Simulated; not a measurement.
# Te2O: from a guess to a relaxed structure

Where does this trial cell of Te2O go when cell and atoms are let free?

Method: DFT PBE, scalar-relativistic, plane waves, PAW.

## 1. The structure to begin with

Symmetry: F-43m, No. 216, cubic system. The conventional cell has a = 6.693 Å, b = 6.693 Å, c = 6.693 Å, α = 90.00°, β = 90.00°, γ = 90.00°. Around Te (site symmetry -43m) lie 4 Te at 2.90 Å and 4 O at 2.90 Å. Te (site symmetry -43m) has 4 Te at 2.90 Å as nearest neighbours. Around O (site symmetry -43m) lie 4 Te at 2.90 Å.

Structure file:

```xyz
3
Lattice="0.0000 3.3467 3.3467 3.3467 0.0000 3.3467 3.3467 3.3467 0.0000" Properties=species:S:1:pos:R:3 pbc="T T T"
Te    0.0000    0.0000    0.0000
Te    1.6734    1.6734    1.6734
O     5.0201    5.0201    5.0201
```

Recipe of the guess: random cell by space group and Wyckoff sites (F-43m, No. 216). The dimensions are guesses.

## 2. The guess as it stands, on a coarse mesh

input.yaml reads:

```yaml
crystal:
  lattice:
    - [0.0, 3.34670264, 3.34670264]
    - [3.34670264, 0.0, 3.34670264]
    - [3.34670264, 3.34670264, 0.0]
  atoms:
    - { symbol: Te, position: [0.0, 0.0, 0.0] }
    - { symbol: Te, position: [0.25, 0.25, 0.25] }
    - { symbol: O, position: [0.75, 0.75, 0.75] }
basis:
  ecutwfc: 420
kpoints:
  mp_grid: { grid: [4, 4, 4] }
hamiltonian:
  xc: pbe
scf:
  occupations: { method: gaussian, width: 0.1 }
  lower_state_search: "off"
output:
  forces: true
  stress: true
  eigenvalues: true
```

Launch:

```console
$ dft run input.yaml --threads 1 --pin off --max-ram 2560MiB --backend cpu --events-out ev --progress --plain --runs-dir out
```

What it wrote, cut to the lines that bear on the results:

```text
Warning: RAYON_NUM_THREADS=1 ignored (pool sized by the plan → 1); use --threads N
[...]
Pseudopotentials: kind: paw
Pseudopotential: Te, paw, valence charge 16, recommended cutoff 420 eV (normal), Te.paw
Pseudopotential: O, paw, valence charge 6, recommended cutoff 420 eV (normal), O.paw
Functional definition: PBE
[...]
Crystal: 3 atoms, lattice volume = 74.969 Å³
Basis set: ecut = 420 eV, 1459 PW (Γ), exchange–correlation on 64×64×64 points (8 copies of the dense FFT grid, shifted against one another)
Bands: 23, of which v1, the nominal top of the filled ones, is band 19 counted from 1 (18 counted from 0)
Symmetry: 24 space group operations
Space group: F-43m (ITA 216), of the structure as read, at distance tolerance 4.2e-5 Å
k-points: 8 of 64 (time reversal used)
[...]
SCF iter   1: F=—  HF=-14523.495836 eV  |F-HF|=—  |Δ(HF+E_count)|=         —  Δρ=6.38e-3  dr2=5.06e-2  ethr=1.77e-3  ⟨swp⟩=6.1  Hψ=871  notcnv=0
[...]
SCF iter   7: F=-14523.491962 eV  HF=-14523.491962 eV  |F-HF|=4.69e-8  |Δ(HF+E_count)|=   1.02e-7  Δρ=8.52e-6  dr2=9.88e-8  ethr=2.63e-10  ⟨swp⟩=7.4  Hψ=863  notcnv=0
[...]
SCF converged after 7 iterations
Free energy (F): -14523.491962 eV
[...]
E sigma→0 (E₀):  -14523.491907 eV
Entropy (-TS):   -0.000110 eV (-0.037 meV/atom)
Fermi energy:    8.185306 eV
[...]
--- Forces (eV/Å), atoms counted from 1 ---
  atom   1  Te    -0.00000000     0.00000000     0.00000000
  atom   2  Te     0.00000000    -0.00000000     0.00000000
  atom   3  O      0.00000000    -0.00000000     0.00000000
[...]
--- Stress (GPa, compression-positive) ---
       -0.576137       0.000000      -0.000000
        0.000000      -0.576137       0.000000
       -0.000000       0.000000      -0.576137
  P = ⅓ Tr σ = -0.5761 GPa (-5.761 kbar)
--- Band table (eV; the first three rows and the last of 8) ---
  k-point 0: bands = ["-29.7786", "-29.7786", "-29.7744", "-29.7744", "-29.7744", "-29.1084", "-29.1084", "-29.1084", "-29.1000", "-29.1000", "-7.8633", "-5.0905", "0.4171", "4.9249", "4.9249", "4.9249", "6.0725", "6.0725", "6.0725", "8.9653", "8.9653", "8.9653", "14.3094"]
[...]
```

Run time: 3.2 s. Hardware: 1 thread of Intel Xeon at 2.50GHz (Skylake/Cascade Lake), shared host; peak memory 0.33 GiB.

Read-out: pressure -0.6 GPa, largest force 0.00 eV/Å, gap on this mesh none (metal). A cheap, loose relaxation comes first.

## 3. Coarse relaxation

input.yaml, as its differences from that of step 2:

```diff
@@ -22 +22,6 @@
   eigenvalues: true
+relax:
+  adjacent_minimum: "off"
+  f_tol: 0.04
+  max_steps: 70
+  cell: { stress_tol: 0.4 }
```

Launch:

```console
$ dft run input.yaml --threads 1 --pin off --max-ram 2560MiB --backend cpu --events-out ev --progress --plain --runs-dir out
```

What it wrote:

```text
Warning: RAYON_NUM_THREADS=1 ignored (pool sized by the plan → 1); use --threads N
Engine: dft, x86_64-unknown-linux-gnu
[... 4 set-up lines as earlier in the session ...]
  parameter kappa = 0.804
  parameter beta = 0.06672455060314922
  exchange = pbe_x(kappa = kappa, mu = beta*pi^2/3)
  correlation = pbe_c(beta = beta)
Crystal: 3 atoms, lattice volume = 74.969 Å³
Basis set: ecut = 420 eV, 1459 PW (Γ), exchange–correlation on 64×64×64 points (8 copies of the dense FFT grid, shifted against one another)
Bands: 23, of which v1, the nominal top of the filled ones, is band 19 counted from 1 (18 counted from 0)
[... 2 set-up lines as earlier in the session ...]
k-points: 8 of 64 (time reversal used)
Non-local potential: Te, projectors of the file, l = 0: 2, l = 1: 2, l = 2: 2, l = 3: 2
Non-local potential: O, projectors of the file, l = 0: 2, l = 1: 2, l = 2: 1
PAW form: soft (Blöchl's): semilocal exchange-correlation on the pseudo side does not see the compensation charge
PAW one-centre angular grid: Te, 590 points (default); XC on 64 Gauss nodes
PAW one-centre angular grid: O, 110 points (default); XC on 64 Gauss nodes
Initial density: superposition of atomic densities (neutral atoms: chi_scale 0, normalization atom), corrected by the library's trained network
Initial wavefunctions: pseudopotential atomic-orbital guess
Functional: x = pbe(κ = 0.804, μ = 0.2195149727645171), c = pbe(β = 0.06672455060314922)
SCF iter   1: F=—  HF=-14523.495836 eV  |F-HF|=—  |Δ(HF+E_count)|=         —  Δρ=6.38e-3  dr2=5.06e-2  ethr=1.77e-3  ⟨swp⟩=6.1  Hψ=871  notcnv=0
preconditioner: auto → none  [insulator: Δε(μ)=0.411 eV  Ē_g=8.857 eV  σ=0.100 eV  W_gap=1.00  n_scr=14 (ndim 8)  ℏωp=18.2 eV  f_vac=0.083  D(μ)=0.03/eV (n_scr^D=0)  ε∞_Penn≈5.2]
SCF iter   2: F=—  HF=-14523.556417 eV  |F-HF|=—  |Δ(HF+E_count)|=   6.06e-2  Δρ=2.53e-2  dr2=6.57e-1  ethr=1.33e-4  ⟨swp⟩=2.0  Hψ=352  notcnv=0
SCF iter   3: F=—  HF=-14523.491278 eV  |F-HF|=—  |Δ(HF+E_count)|=   6.51e-2  Δρ=6.58e-4  dr2=2.15e-4  ethr=1.33e-4  ⟨swp⟩=2.1  Hψ=283  notcnv=0
SCF iter   4: F=—  HF=-14523.491916 eV  |F-HF|=—  |Δ(HF+E_count)|=   6.39e-4  Δρ=2.05e-4  dr2=2.54e-5  ethr=5.67e-7  ⟨swp⟩=2.0  Hψ=409  notcnv=0
SCF iter   5: F=—  HF=-14523.491952 eV  |F-HF|=—  |Δ(HF+E_count)|=   3.60e-5  Δρ=7.26e-5  dr2=3.63e-6  ethr=6.68e-8  ⟨swp⟩=2.0  Hψ=327  notcnv=0
SCF iter   6: F=—  HF=-14523.491962 eV  |F-HF|=—  |Δ(HF+E_count)|=   1.01e-5  Δρ=1.71e-5  dr2=6.00e-7  ethr=9.56e-9  ⟨swp⟩=2.0  Hψ=336  notcnv=0
SCF iter   7: F=-14523.491962 eV  HF=-14523.491962 eV  |F-HF|=4.69e-8  |Δ(HF+E_count)|=   1.02e-7  Δρ=8.52e-6  dr2=9.88e-8  ethr=2.63e-10  ⟨swp⟩=7.4  Hψ=863  notcnv=0
SCF 1 converged in 7 iterations: F = -14523.491962 eV  dr2 = 9.88e-8
relax step   1: F+E_penalty+E_count = -14523.49196217 eV  Δ(F+E_penalty+E_count) = +0.000e0 eV  max|allowed force component| = 9.406e-17 eV/Å  Δτ_max = 0.0000 Å  P = -0.576 GPa  Ω = 74.969 Å³  (7 SCF iters, dr2 threshold 1.00e-7 eV, accepted)
Crystal: 3 atoms, lattice volume = 73.483 Å³
Initial density: handed on by an earlier stage of this run
Initial wavefunctions: those handed on with the density
iter 1 solved again at ethr=1.37e-6 eV; its pass at ethr=3.10e-3 eV (dr2=5.20e-4 eV) is discarded
SCF iter   1: F=—  HF=-14523.493366 eV  |F-HF|=—  |Δ(HF+E_count)|=         —  Δρ=6.23e-4  dr2=3.46e-4  ethr=1.37e-6  ⟨swp⟩=2.9  Hψ=1068  notcnv=0
preconditioner: auto → none  [insulator: Δε(μ)=0.424 eV  Ē_g=8.919 eV  σ=0.100 eV  W_gap=1.00  n_scr=14 (ndim 8)  ℏωp=18.4 eV  f_vac=0.078  D(μ)=0.02/eV (n_scr^D=0)  ε∞_Penn≈5.2]
SCF iter   2: F=—  HF=-14523.493314 eV  |F-HF|=—  |Δ(HF+E_count)|=   5.20e-5  Δρ=2.91e-4  dr2=6.13e-5  ethr=9.11e-7  ⟨swp⟩=2.0  Hψ=242  notcnv=0
SCF iter   3: F=—  HF=-14523.493335 eV  |F-HF|=—  |Δ(HF+E_count)|=   2.04e-5  Δρ=3.88e-4  dr2=1.55e-4  ethr=1.61e-7  ⟨swp⟩=2.0  Hψ=246  notcnv=0
SCF iter   4: F=—  HF=-14523.493340 eV  |F-HF|=—  |Δ(HF+E_count)|=   5.43e-6  Δρ=4.39e-4  dr2=1.87e-4  ethr=1.61e-7  ⟨swp⟩=2.0  Hψ=256  notcnv=0
SCF iter   5: F=—  HF=-14523.493323 eV  |F-HF|=—  |Δ(HF+E_count)|=   1.73e-5  Δρ=1.85e-4  dr2=3.16e-5  ethr=1.61e-7  ⟨swp⟩=1.5  Hψ=190  notcnv=0
SCF iter   6: F=—  HF=-14523.493320 eV  |F-HF|=—  |Δ(HF+E_count)|=   2.83e-6  Δρ=3.93e-5  dr2=1.40e-6  ethr=8.31e-8  ⟨swp⟩=1.0  Hψ=184  notcnv=0
SCF iter   7: F=-14523.493320 eV  HF=-14523.493320 eV  |F-HF|=4.92e-9  |Δ(HF+E_count)|=   6.08e-8  Δρ=4.39e-6  dr2=8.49e-9  ethr=7.89e-10  ⟨swp⟩=3.4  Hψ=645  notcnv=0
SCF 2 converged in 7 iterations: F = -14523.493320 eV  dr2 = 8.49e-9
relax step   2: F+E_penalty+E_count = -14523.49331990 eV  Δ(F+E_penalty+E_count) = -1.358e-3 eV  max|allowed force component| = 9.021e-17 eV/Å  Δτ_max = 0.0000 Å  P = +0.694 GPa  Ω = 73.483 Å³  energy of the carried Pulay correction = +1.795e-3 eV  (7 SCF iters, dr2 threshold 3.00e-7 eV, rejected (line search))
Crystal: 3 atoms, lattice volume = 74.287 Å³
iter 1 solved again at ethr=5.98e-7 eV; its pass at ethr=3.10e-3 eV (dr2=2.27e-4 eV) is discarded
SCF iter   1: F=—  HF=-14523.494053 eV  |F-HF|=—  |Δ(HF+E_count)|=         —  Δρ=3.37e-4  dr2=1.06e-4  ethr=5.98e-7  ⟨swp⟩=2.9  Hψ=1028  notcnv=0
preconditioner: auto → none  [insulator: Δε(μ)=0.426 eV  Ē_g=8.866 eV  σ=0.100 eV  W_gap=1.00  n_scr=14 (ndim 8)  ℏωp=18.3 eV  f_vac=0.081  D(μ)=0.02/eV (n_scr^D=0)  ε∞_Penn≈5.3]
SCF iter   2: F=—  HF=-14523.494034 eV  |F-HF|=—  |Δ(HF+E_count)|=   1.81e-5  Δρ=1.54e-4  dr2=1.78e-5  ethr=2.78e-7  ⟨swp⟩=2.0  Hψ=239  notcnv=0
SCF iter   3: F=—  HF=-14523.494041 eV  |F-HF|=—  |Δ(HF+E_count)|=   6.99e-6  Δρ=1.45e-4  dr2=2.19e-5  ethr=4.67e-8  ⟨swp⟩=2.0  Hψ=246  notcnv=0
SCF iter   4: F=—  HF=-14523.494050 eV  |F-HF|=—  |Δ(HF+E_count)|=   8.32e-6  Δρ=2.60e-4  dr2=6.66e-5  ethr=4.67e-8  ⟨swp⟩=2.0  Hψ=256  notcnv=0  recentre
SCF iter   5: F=—  HF=-14523.494043 eV  |F-HF|=—  |Δ(HF+E_count)|=   6.27e-6  Δρ=6.78e-5  dr2=4.68e-6  ethr=4.67e-8  ⟨swp⟩=2.0  Hψ=256  notcnv=0
SCF iter   6: F=—  HF=-14523.494039 eV  |F-HF|=—  |Δ(HF+E_count)|=   4.51e-6  Δρ=1.52e-5  dr2=2.34e-7  ethr=1.23e-8  ⟨swp⟩=1.2  Hψ=187  notcnv=0
SCF iter   7: F=—  HF=-14523.494040 eV  |F-HF|=—  |Δ(HF+E_count)|=   1.52e-6  Δρ=1.58e-6  dr2=1.53e-9  ethr=5.05e-12  ⟨swp⟩=4.8  Hψ=810  notcnv=0
SCF iter   8: F=-14523.494040 eV  HF=-14523.494040 eV  |F-HF|=3.64e-12  |Δ(HF+E_count)|=  1.64e-10  Δρ=2.29e-7  dr2=2.15e-11  ethr=4.03e-12  ⟨swp⟩=3.0  Hψ=603  notcnv=0
SCF 3 converged in 8 iterations: F = -14523.494040 eV  dr2 = 2.15e-11
relax step   3: F+E_penalty+E_count = -14523.49404048 eV  Δ(F+E_penalty+E_count) = -2.078e-3 eV  max|allowed force component| = 8.172e-17 eV/Å  Δτ_max = 0.0000 Å  P = -0.011 GPa  Ω = 74.287 Å³  energy of the carried Pulay correction = +8.188e-4 eV  (8 SCF iters, accepted)
Initial wavefunctions: pseudopotential atomic-orbital guess (no wavefunctions were taken with the density)
iter 1 solved again at ethr=4.96e-7 eV; its pass at ethr=3.10e-3 eV (dr2=1.88e-4 eV) is discarded
SCF iter   1: F=—  HF=-14523.493567 eV  |F-HF|=—  |Δ(HF+E_count)|=         —  Δρ=2.45e-5  dr2=8.55e-8  ethr=4.96e-7  ⟨swp⟩=3.0  Hψ=1355  notcnv=0
eigensolver tolerance schedule: the retry pair's looser diagonalisation over-reported the residual by 2203.23 of it (diagonalisation noise at 0.54 of the residual, at the tolerance the schedule requests for it); recorded, not acted on — ethr = c·dr2/N_el stays at c = 1.0e-1
preconditioner: auto → none  [insulator: Δε(μ)=0.426 eV  Ē_g=8.866 eV  σ=0.100 eV  W_gap=1.00  n_scr=14 (ndim 8)  ℏωp=18.3 eV  f_vac=0.081  D(μ)=0.02/eV (n_scr^D=0)  ε∞_Penn≈5.2]
SCF iter   2: F=—  HF=-14523.493571 eV  |F-HF|=—  |Δ(HF+E_count)|=   3.65e-6  Δρ=2.48e-5  dr2=5.74e-7  ethr=2.25e-10  ⟨swp⟩=3.0  Hψ=361  notcnv=0
SCF iter   3: F=—  HF=-14523.493571 eV  |F-HF|=—  |Δ(HF+E_count)|=   8.96e-9  Δρ=2.01e-5  dr2=3.06e-7  ethr=2.25e-10  ⟨swp⟩=2.2  Hψ=259  notcnv=0
SCF iter   4: F=—  HF=-14523.493571 eV  |F-HF|=—  |Δ(HF+E_count)|=   5.47e-9  Δρ=8.45e-6  dr2=5.32e-8  ethr=2.25e-10  ⟨swp⟩=2.0  Hψ=203  notcnv=0
SCF iter   5: F=—  HF=-14523.493571 eV  |F-HF|=—  |Δ(HF+E_count)|=  7.57e-10  Δρ=1.88e-6  dr2=2.67e-9  ethr=1.40e-10  ⟨swp⟩=1.2  Hψ=187  notcnv=0
SCF iter   6: F=-14523.493571 eV  HF=-14523.493571 eV  |F-HF|=2.18e-11  |Δ(HF+E_count)|=  3.89e-10  Δρ=2.15e-7  dr2=8.53e-12  ethr=5.05e-12  ⟨swp⟩=4.8  Hψ=574  notcnv=0
SCF 4 converged in 6 iterations: F = -14523.493571 eV  dr2 = 8.53e-12
relax step   4: F+E_penalty+E_count = -14523.49357106 eV  Δ(F+E_penalty+E_count) = +4.694e-4 eV  max|allowed force component| = 8.250e-17 eV/Å  Δτ_max = 0.0000 Å  P = -0.026 GPa  Ω = 74.287 Å³  stress off target by 2.65e-2 GPa  SCF on the basis re-selected at this cell (its energy is not comparable with the rows above)  (6 SCF iters)
basis re-selected at this cell: Δ(F+E_penalty+E_count) = +4.694e-4 eV, ΔP = -0.015 GPa vs the last step (what re-selecting the basis moved, of the pressure what is left beyond the Pulay correction that the steps carried, after the strain that the cell walked since its last selection, with what the two solves' SCF thresholds leave and, on support functions, any second-order correction that the steps lacked; it is no measure of the basis error at this ecutwfc). This SCF's stress stands 2.65e-2 GPa from its target on what of the cell is left free (relax.cell.stress_tol is 4.00e-1 GPa) and its largest allowed force component is 8.25e-17 eV/Å (relax.f_tol is 4.00e-2 eV/Å): within both
SCF converged after 6 iterations
Free energy (F): -14523.493571 eV
Harris-Foulkes:  -14523.493571 eV  (|F-HF|=2.18e-11)
Internal energy: -14523.493459 eV  (E = F + TS)
E sigma→0 (E₀):  -14523.493515 eV
Entropy (-TS):   -0.000112 eV (-0.037 meV/atom)
Fermi energy:    8.320096 eV
--- Per-component energies (eV) ---
  E_band       = -543.433506
  E_kinetic    = 529.399215
  E_local      = -2858.849018  (includes V_loc(G=0)·N_el)
  E_nonlocal   = -573.141728
  E_hartree    = 1725.086852
  E_xc         = -320.633222
  E_vxc        = -299.848025  (∫ρ·V_xc dr)
  E_paw        = -9479.642897  (= ΣΔE_a)
  E_vpaw       = -791.169625  (= ΣTr[D̂ρ^β])
  E_aug_tail   = 0.001929  (compensation charges beyond the density's cutoff)
  E_ewald      = -3545.714589
  E_smearing   = -0.000112  (= −TS)
  E_closure    = 0.000000  (closes the sum)
  Σ components = -14523.493571   (vs F -14523.493571, Δ=0.00e0)
--- Forces (eV/Å), atoms counted from 1 ---
  atom   1  Te    -0.00000000     0.00000000     0.00000000
  atom   2  Te     0.00000000    -0.00000000    -0.00000000
  atom   3  O     -0.00000000    -0.00000000    -0.00000000
  max |Σ_I F_I| component: 8.79e-17 eV/Å
--- Stress (GPa, compression-positive) ---
       -0.026454      -0.000000      -0.000000
       -0.000000      -0.026454       0.000000
       -0.000000      -0.000000      -0.026454
  P = ⅓ Tr σ = -0.0265 GPa (-0.265 kbar)
--- Band table (eV; the first three rows and the last of 8) ---
  k-point 0: bands = ["-29.6534", "-29.6534", "-29.6495", "-29.6495", "-29.6495", "-28.9837", "-28.9837", "-28.9837", "-28.9751", "-28.9751", "-7.7722", "-4.9906", "0.5921", "5.0328", "5.0328", "5.0328", "6.1730", "6.1730", "6.1730", "9.1009", "9.1009", "9.1009", "14.4490"]
  k-point 1: bands = ["-29.6532", "-29.6532", "-29.6498", "-29.6498", "-29.6488", "-28.9845", "-28.9830", "-28.9830", "-28.9754", "-28.9754", "-7.6050", "-4.8440", "-0.7189", "4.4779", "4.4779", "4.8512", "6.5799", "6.5799", "7.6791", "9.4691", "9.4691", "9.4982", "15.1182"]
  k-point 2: bands = ["-29.6527", "-29.6527", "-29.6503", "-29.6503", "-29.6481", "-28.9853", "-28.9822", "-28.9822", "-28.9758", "-28.9758", "-7.4295", "-4.5679", "-1.9061", "4.1479", "4.1479", "4.9524", "6.6426", "6.6426", "7.8582", "10.0998", "10.0998", "11.3816", "14.9850"]
  k-point 7: bands = ["-29.6535", "-29.6520", "-29.6519", "-29.6500", "-29.6462", "-28.9876", "-28.9814", "-28.9805", "-28.9764", "-28.9756", "-7.3607", "-3.6104", "-3.2945", "2.8625", "3.6821", "6.0099", "6.9778", "8.0349", "8.6392", "9.6318", "10.1548", "10.9825", "14.8259"]
--- Relaxed structure (3 steps of the walk, 2 accepted, 1 SCFs on fresh bases) ---
  F+E_penalty+E_count = -14523.49357106 eV   max|allowed force component| = 8.250e-17 eV/Å   (the final SCF, on the basis selected at the relaxed cell)
  cell:  # Å, volume = 74.2872 Å³
    - [1.630519050526589e-33, 3.336527583165522, 3.336527583165522]
    - [3.336527583165522, 2.8534083384215302e-33, 3.336527583165522]
    - [3.336527583165522, 3.336527583165522, 3.261038101053177e-33]
  atoms:
    - { symbol: Te, position: [-3.0372074711853524e-35, 8.312357289559912e-35, -2.557648396787665e-35] }
    - { symbol: Te, position: [0.24999999999999997, 0.24999999999999997, 0.24999999999999997] }
    - { symbol: O, position: [0.75, 0.75, 0.75] }
```

It took 18 s on 1 thread of Intel Xeon at 2.50GHz (Skylake/Cascade Lake), shared host; peak memory 0.35 GiB.

Step by step:

```
step  E - E(step 1) (eV/cell)  largest force component (eV/Å)  pressure (GPa)  volume (Å³)
   1                   0.0000                          0.0000           -0.58        74.97
   2                  -0.0014                          0.0000            0.69        73.48
   3                  -0.0021                          0.0000           -0.01        74.29
   4                  -0.0016                          0.0000           -0.03        74.29
```

Step 1 is the start. Step 4 repeats the geometry before it on a plane-wave basis chosen anew for that cell, so its energy need not be comparable with the rows above. Step 2 was tried and not accepted. The walk judges its steps with a correction for the finite basis (Pulay term) that this column leaves out, so accepted steps can climb here and lower ones be refused.

Lengths and angles in the start's conventional setting:

|  | before | after | change |
| --- | --- | --- | --- |
| a (Å) | 6.693 | 6.673 | -0.3 % |
| b (Å) | 6.693 | 6.673 | -0.3 % |
| c (Å) | 6.693 | 6.673 | -0.3 % |
| volume (Å³/atom) | 24.99 | 24.76 | -0.9 % |
| shortest distance (Å) | 2.898 | 2.890 | -0.3 % |
| space group (0.01 Å) | F-43m | F-43m | same |

The run keeps the 24 symmetry operations of the start, so it could not have lowered the symmetry.

[end of part 1 of 2]
